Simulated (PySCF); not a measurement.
# NdCl₆ (-3): ligand-field states, part 2 of 2

PySCF 2.14.0. Atoms count from 0. Earlier steps stand in the parts before.

## (5) Ligand-field states: state-averaged CASSCF (axial bond length × 1.05) in water

What the job is given:

```
{"job": {"kind": "lf", "basis": {"metal": "x2c-TZVPall", "ligand": "x2c-SVPall"}, "nevpt": false, "solvent": "water", "reuse": true}, "charge": -3, "metal": "Nd", "open_shell": "f3"}
Nd     0.000000     0.000000     0.000000
Cl     0.000000     0.000000     2.827700
Cl     0.000000     0.000000    -2.827700
Cl     2.693000     0.000000     0.000000
Cl    -2.693000     0.000000     0.000000
Cl     0.000000     2.693000     0.000000
Cl    -0.000000    -2.693000     0.000000
```

Method: state-averaged CASSCF of the metal f shell, state-interaction spin-orbit coupling.

The log of the run:

```text
basis functions 212, electrons 165, active (3e, 7o)
start from the orbitals of the previous structure
stage 1: DIIS on the effective Fock matrix, level shift 0.30
cycle   1  E = -12383.7951086049  dE = -1.238e+04  max|g| = 2.199e+01
cycle   2  E = -12385.3334435653  dE = -1.538e+00  max|g| = 5.362e-01
cycle   3  E = -12385.3943110202  dE = -6.087e-02  max|g| = 1.671e-01
cycle   4  E = -12385.3028790851  dE =  9.143e-02  max|g| = 3.764e-01
cycle   5  E = -12385.2401133945  dE =  6.277e-02  max|g| = 5.293e-01
cycle   6  E = -12385.0665569268  dE =  1.736e-01  max|g| = 7.906e-01
cycle   7  E = -12384.9511783486  dE =  1.154e-01  max|g| = 8.876e-01
cycle   8  E = -12384.7235563798  dE =  2.276e-01  max|g| = 1.139e+00
cycle   9  E = -12384.4103544215  dE =  3.132e-01  max|g| = 1.275e+00
cycle  10  E = -12383.6683903083  dE =  7.420e-01  max|g| = 1.744e+00
cycle  11  E = -12381.7386910040  dE =  1.930e+00  max|g| = 3.131e+00
cycle  12  E = -12377.4357723936  dE =  4.303e+00  max|g| = 5.170e+00
cycle  13  E = -12367.6815774766  dE =  9.754e+00  max|g| = 7.648e+00
cycle  14  E = -12358.0493353692  dE =  9.632e+00  max|g| = 8.499e+00
cycle  15  E = -12356.7696296567  dE =  1.280e+00  max|g| = 7.392e+00
stage 2: quasi-Newton rotations from the point of smallest gradient
cycle  17  E = -12385.4209594684  dE = -2.665e-02  max|g| = 3.950e-02
cycle  18  E = -12385.4233202204  dE = -2.361e-03  max|g| = 3.415e-02
cycle  19  E = -12385.4238741390  dE = -5.539e-04  max|g| = 3.783e-03
cycle  20  E = -12385.4238858259  dE = -1.169e-05  max|g| = 8.279e-04
cycle  21  E = -12385.4238866468  dE = -8.210e-07  max|g| = 1.832e-04
cycle  22  E = -12385.4238866877  dE = -4.082e-08  max|g| = 4.575e-05
cycle  23  E = -12385.4238866906  dE = -2.914e-09  max|g| = 7.327e-06
converged average energy = -12385.4238866906

 mult deg   label        CASSCF/cm-1   NEVPT2/cm-1
   4   1   4B1u                0.0
   4   2   4Eu                91.0
   4   1   4A1u              167.8
   4   1   4B2u              187.9
   4   1   4B1u              284.4
   4   2   4Eu               392.7
   4   1   4A2u              401.9
   4   1   4A1u              421.0
   4   2   4Eu               459.4
   4   1   4B2u              491.5
   2   1   2A2u            14121.1
   2   2   2Eu             14128.8
   2   1   2B2u            14166.8
   2   2   2Eu             14181.4
   4   2   4Eu             14345.6
   2   1   2A1u            14348.9
   2   1   2B1u            14362.2
   2   1   2A2u            14372.4
   2   2   2Eu             14375.9
   4   1   4A2u            14471.4
   4   1   4A1u            14498.3
   4   1   4B2u            14556.3
   4   2   4Eu             14573.9
   4   1   4B1u            14628.2
   2   1   2A1u            18780.0
   2   1   2A2u            18790.3
   2   1   2B1u            18844.8
   2   2   2Eu             18848.3
   2   1   2A1u            18863.4
   2   2   2Eu             18882.4
   2   1   2B2u            18892.0
   2   1   2A2u            21135.5
   2   2   2Eu             21156.3
   2   1   2B2u            21184.9
   2   2   2Eu             21348.0
   2   1   2B1u            21358.2
   2   2   2Eu             21463.9
   2   1   2A1u            21495.9
   2   1   2A2u            21528.3
   2   1   2B2u            21547.1
   2   1   2B1u            21555.9
   2   2   2Eu             21563.5
   4   2   4Eu             22322.7
   4   1   4B2u            22356.3
   4   1   4A1u            22536.1
   4   1   4B1u            22617.5
   4   2   4Eu             22803.9
   4   1   4A2u            22805.4
   4   1   4A1u            23114.7
   2   1   2B2u            25956.0
   2   1   2B1u            26000.0
   2   2   2Eu             26044.1
   2   2   2Eu             26134.6
   2   1   2A1u            26159.2
   2   1   2A2u            26187.9
   2   1   2B2u            34328.6
   2   2   2Eu             34345.2
   2   1   2A1u            34380.6
   2   1   2A2u            34387.5
   2   2   2Eu             34419.6

spin-orbit levels / cm-1
      0.00  x2  4Eu 0.40 4B1u 0.25 4A1u 0.08
      9.19  x2  4Eu 0.31 4A1u 0.22 4B1u 0.16
    127.72  x2  4B1u 0.31 4B2u 0.24 4Eu 0.12
    244.89  x2  4Eu 0.36 4Eu 0.24 4A1u 0.15
    264.81  x2  4Eu 0.24 4Eu 0.20 4B2u 0.19
   1950.72  x2  4Eu 0.32 4B1u 0.21 4Eu 0.14
   1952.19  x2  4Eu 0.40 4A1u 0.28 4Eu 0.07
   2030.47  x2  4B2u 0.32 4B1u 0.31 4Eu 0.12
   2105.01  x2  4A1u 0.21 4Eu 0.18 4A2u 0.15
   2115.70  x2  4Eu 0.36 4A1u 0.22 4Eu 0.12
   2127.00  x2  4Eu 0.30 4Eu 0.23 4A2u 0.18
   3996.04  x2  4Eu 0.41 4A1u 0.31 4B1u 0.07
   4002.89  x2  4Eu 0.36 4B1u 0.24 4Eu 0.17
   4088.12  x2  4B2u 0.32 4B1u 0.30 4Eu 0.13
   4174.22  x2  4Eu 0.38 4Eu 0.16 4A1u 0.14
   4178.49  x2  4A1u 0.27 4B2u 0.26 4Eu 0.12
   4186.49  x2  4Eu 0.29 4A2u 0.19 4Eu 0.14
   4200.78  x2  4Eu 0.39 4Eu 0.23 4A2u 0.18
   6095.54  x2  4Eu 0.49 4B1u 0.30 4A1u 0.11
   6124.90  x2  4Eu 0.41 4A1u 0.32 4B1u 0.16
   6230.69  x2  4B2u 0.39 4B1u 0.36 4A1u 0.06
   6349.22  x2  4Eu 0.46 4B2u 0.13 4Eu 0.12
   6372.24  x2  4Eu 0.28 4A2u 0.28 4Eu 0.12
   6405.08  x2  4A2u 0.28 4A1u 0.27 4Eu 0.22
   6414.25  x2  4Eu 0.31 4A1u 0.23 4B2u 0.18
   6436.92  x2  4Eu 0.49 4B2u 0.28 4Eu 0.10
  15367.04  x2  2Eu 0.50 2A2u 0.24 2A1u 0.04
  15464.17  x2  2B2u 0.24 4Eu 0.23 2Eu 0.14
  15482.37  x2  2Eu 0.47 2A1u 0.12 2A2u 0.11
  15530.85  x2  4Eu 0.31 2B2u 0.11 4B2u 0.11
```

Run time: 37 s. Hardware: 1 thread of Arm Neoverse V1, shared host; peak memory 0.66 GiB.

Warnings kept with the result: spin Hamiltonian not valid, low-lying orbital states.

From this job:

```
             quantity     value
spin-orbit constant ζ  918 cm⁻¹
```

Powder susceptibility:

| T (K) | χT (cm³ K/mol) | μ(eff) |
| --- | --- | --- |
| 2 | 0.719 | 2.40 |
| 20 | 1.079 | 2.94 |
| 100 | 1.392 | 3.34 |
| 300 | 1.617 | 3.60 |

## (6) Ligand-field states: state-averaged CASSCF (axial bond length × 1.1) in water

Settings changed since step 5:

```diff
@@ -2,4 +2,4 @@
 Nd     0.000000     0.000000     0.000000
-Cl     0.000000     0.000000     2.827700
-Cl     0.000000     0.000000    -2.827700
+Cl     0.000000     0.000000     2.962300
+Cl     0.000000     0.000000    -2.962300
 Cl     2.693000     0.000000     0.000000
```

With the program's defaults for keys left out, this is: state-averaged CASSCF of the metal f shell, state-interaction spin-orbit coupling.

The log of the run:

```text
basis functions 212, electrons 165, active (3e, 7o)
start from the orbitals of the previous structure
stage 1: DIIS on the effective Fock matrix, level shift 0.30
cycle   1  E = -12385.2061028093  dE = -1.239e+04  max|g| = 7.834e+00
cycle   2  E = -12385.4087024437  dE = -2.026e-01  max|g| = 1.760e-01
cycle   3  E = -12385.4146841815  dE = -5.982e-03  max|g| = 9.445e-02
cycle   4  E = -12385.3724220173  dE =  4.226e-02  max|g| = 2.743e-01
cycle   5  E = -12385.2675538640  dE =  1.049e-01  max|g| = 4.701e-01
cycle   6  E = -12384.7506300374  dE =  5.169e-01  max|g| = 1.057e+00
cycle   7  E = -12383.4612838927  dE =  1.289e+00  max|g| = 2.318e+00
cycle   8  E = -12380.4568737102  dE =  3.004e+00  max|g| = 3.905e+00
cycle   9  E = -12375.7780563719  dE =  4.679e+00  max|g| = 4.181e+00
cycle  10  E = -12369.1200478161  dE =  6.658e+00  max|g| = 7.048e+00
cycle  11  E = -12361.7811327767  dE =  7.339e+00  max|g| = 8.745e+00
cycle  12  E = -12356.4138268456  dE =  5.367e+00  max|g| = 8.029e+00
cycle  13  E = -12353.5275521669  dE =  2.886e+00  max|g| = 6.031e+00
cycle  14  E = -12354.5719445226  dE = -1.044e+00  max|g| = 6.461e+00
cycle  15  E = -12355.7073077564  dE = -1.135e+00  max|g| = 7.594e+00
stage 2: quasi-Newton rotations from the point of smallest gradient
cycle  17  E = -12385.4211525918  dE = -6.468e-03  max|g| = 1.790e-02
cycle  18  E = -12385.4216715099  dE = -5.189e-04  max|g| = 1.423e-02
cycle  19  E = -12385.4217669995  dE = -9.549e-05  max|g| = 2.108e-03
cycle  20  E = -12385.4217689346  dE = -1.935e-06  max|g| = 3.805e-04
cycle  21  E = -12385.4217690746  dE = -1.401e-07  max|g| = 9.255e-05
cycle  22  E = -12385.4217690817  dE = -7.114e-09  max|g| = 1.887e-05
cycle  23  E = -12385.4217690822  dE = -4.311e-10  max|g| = 2.522e-06
converged average energy = -12385.4217690822

 mult deg   label        CASSCF/cm-1   NEVPT2/cm-1
   4   1   4B1u                0.0
   4   2   4Eu                62.9
   4   1   4A1u              117.1
   4   1   4B2u              240.6
   4   1   4B1u              339.0
   4   2   4Eu               377.0
   4   1   4A2u              395.8
   4   1   4A1u              411.7
   4   2   4Eu               443.9
   4   1   4B2u              495.8
   2   1   2A2u            14132.6
   2   2   2Eu             14143.5
   2   1   2B2u            14173.9
   2   2   2Eu             14199.6
   4   2   4Eu             14304.6
   2   1   2A1u            14345.1
   2   1   2B1u            14368.7
   2   1   2A2u            14371.6
   2   2   2Eu             14377.8
   4   1   4A1u            14504.8
   4   1   4A2u            14553.1
   4   1   4B2u            14553.4
   4   2   4Eu             14597.1
   4   1   4B1u            14629.0
   2   1   2A1u            18750.8
   2   1   2A2u            18761.1
   2   2   2Eu             18856.3
   2   1   2B1u            18874.9
   2   1   2A1u            18914.5
   2   1   2B2u            18920.4
   2   2   2Eu             18921.4
   2   1   2A2u            21089.1
   2   2   2Eu             21112.0
   2   1   2B2u            21143.1
   2   1   2B1u            21329.3
   2   2   2Eu             21383.6
   2   1   2A1u            21486.3
   2   1   2A2u            21514.8
   2   2   2Eu             21546.6
   2   2   2Eu             21586.7
   2   1   2B2u            21620.8
   2   1   2B1u            21622.9
   4   2   4Eu             22347.7
   4   1   4B2u            22406.8
   4   1   4A1u            22523.7
   4   1   4B1u            22668.8
   4   1   4A2u            22810.2
   4   2   4Eu             22811.6
   4   1   4A1u            23105.1
   2   1   2B2u            25900.5
   2   1   2B1u            25943.3
   2   2   2Eu             26024.0
   2   2   2Eu             26202.6
   2   1   2A1u            26251.4
   2   1   2A2u            26261.1
   2   1   2B2u            34316.2
   2   2   2Eu             34336.5
   2   1   2A1u            34395.0
   2   1   2A2u            34395.2
   2   1   2A1u            34446.0

spin-orbit levels / cm-1
      0.00  x2  4Eu 0.37 4A1u 0.27 4B1u 0.13
      3.85  x2  4Eu 0.39 4B1u 0.27 4A1u 0.08
    181.36  x2  4B1u 0.33 4B2u 0.26 4Eu 0.13
    245.66  x2  4Eu 0.41 4Eu 0.20 4A2u 0.16
    275.72  x2  4Eu 0.31 4B2u 0.17 4A1u 0.16
   1942.63  x2  4Eu 0.34 4B1u 0.23 4A1u 0.13
   1947.50  x2  4Eu 0.39 4A1u 0.28 4Eu 0.10
   2092.65  x2  4B1u 0.33 4B2u 0.30 4Eu 0.15
   2108.83  x2  4Eu 0.22 4A1u 0.21 4A2u 0.14
   2130.75  x2  4Eu 0.40 4Eu 0.16 4A1u 0.16
   2140.95  x2  4Eu 0.25 4A2u 0.23 4Eu 0.22
   3991.95  x2  4Eu 0.40 4A1u 0.32 4B1u 0.09
   3994.75  x2  4Eu 0.38 4B1u 0.25 4Eu 0.15
   4154.30  x2  4B1u 0.24 4Eu 0.21 4B2u 0.19
   4182.75  x2  4Eu 0.43 4B2u 0.13 4B1u 0.11
   4189.62  x2  4A1u 0.27 4B2u 0.26 4A2u 0.10
   4209.27  x2  4Eu 0.32 4A2u 0.18 4A1u 0.14
   4214.08  x2  4Eu 0.38 4Eu 0.28 4A2u 0.16
   6093.04  x2  4Eu 0.49 4B1u 0.32 4A1u 0.11
   6119.41  x2  4Eu 0.44 4A1u 0.36 4B1u 0.13
   6300.90  x2  4B2u 0.39 4B1u 0.29 4Eu 0.11
   6357.13  x2  4Eu 0.44 4B2u 0.16 4Eu 0.11
   6398.13  x2  4Eu 0.30 4A2u 0.26 4A1u 0.11
   6417.84  x2  4A1u 0.28 4A2u 0.28 4Eu 0.27
   6436.10  x2  4B2u 0.23 4Eu 0.22 4Eu 0.20
   6447.62  x2  4Eu 0.43 4B2u 0.26 4Eu 0.17
  15398.41  x2  2Eu 0.44 2A2u 0.21 2Eu 0.12
  15474.32  x2  4Eu 0.41 2B2u 0.13 2Eu 0.10
  15513.82  x2  2Eu 0.43 2A1u 0.15 2A2u 0.14
  15536.79  x2  2B2u 0.23 4Eu 0.19 2Eu 0.16
```

It took 38 s on 1 thread of Arm Neoverse V1, shared host; peak memory 0.66 GiB.

Warnings kept with the result: spin Hamiltonian not valid, low-lying orbital states.

In short:

| quantity | value |
| --- | --- |
| spin-orbit constant ζ | 919 cm⁻¹ |

Powder susceptibility:

| T (K) | χT (cm³ K/mol) | μ(eff) |
| --- | --- | --- |
| 2 | 0.971 | 2.79 |
| 20 | 1.196 | 3.09 |
| 100 | 1.408 | 3.36 |
| 300 | 1.620 | 3.60 |

## (7) The runs side by side

From the CASSCF states (cm⁻¹; the spread is that of the fitted one-electron ligand-field levels):

```
step                   setting  ground state   next state  orbital spread    ζ  μ(eff), 300 K
   2                  as given          4A2u  4T2u at 132             818  917           3.58
   3   axial bond length × 0.9          4B1u   4B2u at 52            1349  912           3.50
   4  axial bond length × 0.95          4B1u   4B2u at 83            1057  915           3.56
   5  axial bond length × 1.05          4B1u    4Eu at 91             835  918           3.60
   6   axial bond length × 1.1          4B1u    4Eu at 63             877  919           3.60
```

## (8) What came out

The summary covers parts 1 to 2.

```
                                                                 quantity       value
           spin-orbit constant ζ (step 2, state-averaged CASSCF in water)    917 cm⁻¹
        ground multiplicity, μ(eff) at 300 K (step 2, 6 donors at 2.69 Å)  4, 3.58 μB
ground multiplicity, μ(eff) at 300 K (step 3, 6 donors at 2.42 to 2.69 Å)  4, 3.50 μB
ground multiplicity, μ(eff) at 300 K (step 4, 6 donors at 2.56 to 2.69 Å)  4, 3.56 μB
ground multiplicity, μ(eff) at 300 K (step 5, 6 donors at 2.69 to 2.83 Å)  4, 3.60 μB
ground multiplicity, μ(eff) at 300 K (step 6, 6 donors at 2.69 to 2.96 Å)  4, 3.60 μB
```

What this shows: In step 2, χT goes from 0.80 at 2 K to 1.61 cm³ K/mol at 300 K, as higher levels fill or mix in. The spread of the ligand-field levels runs from 818 cm⁻¹ (as given) to 1349 cm⁻¹ (axial bond length × 0.9); μ(eff) at 300 K: 3.50 to 3.60 μB.
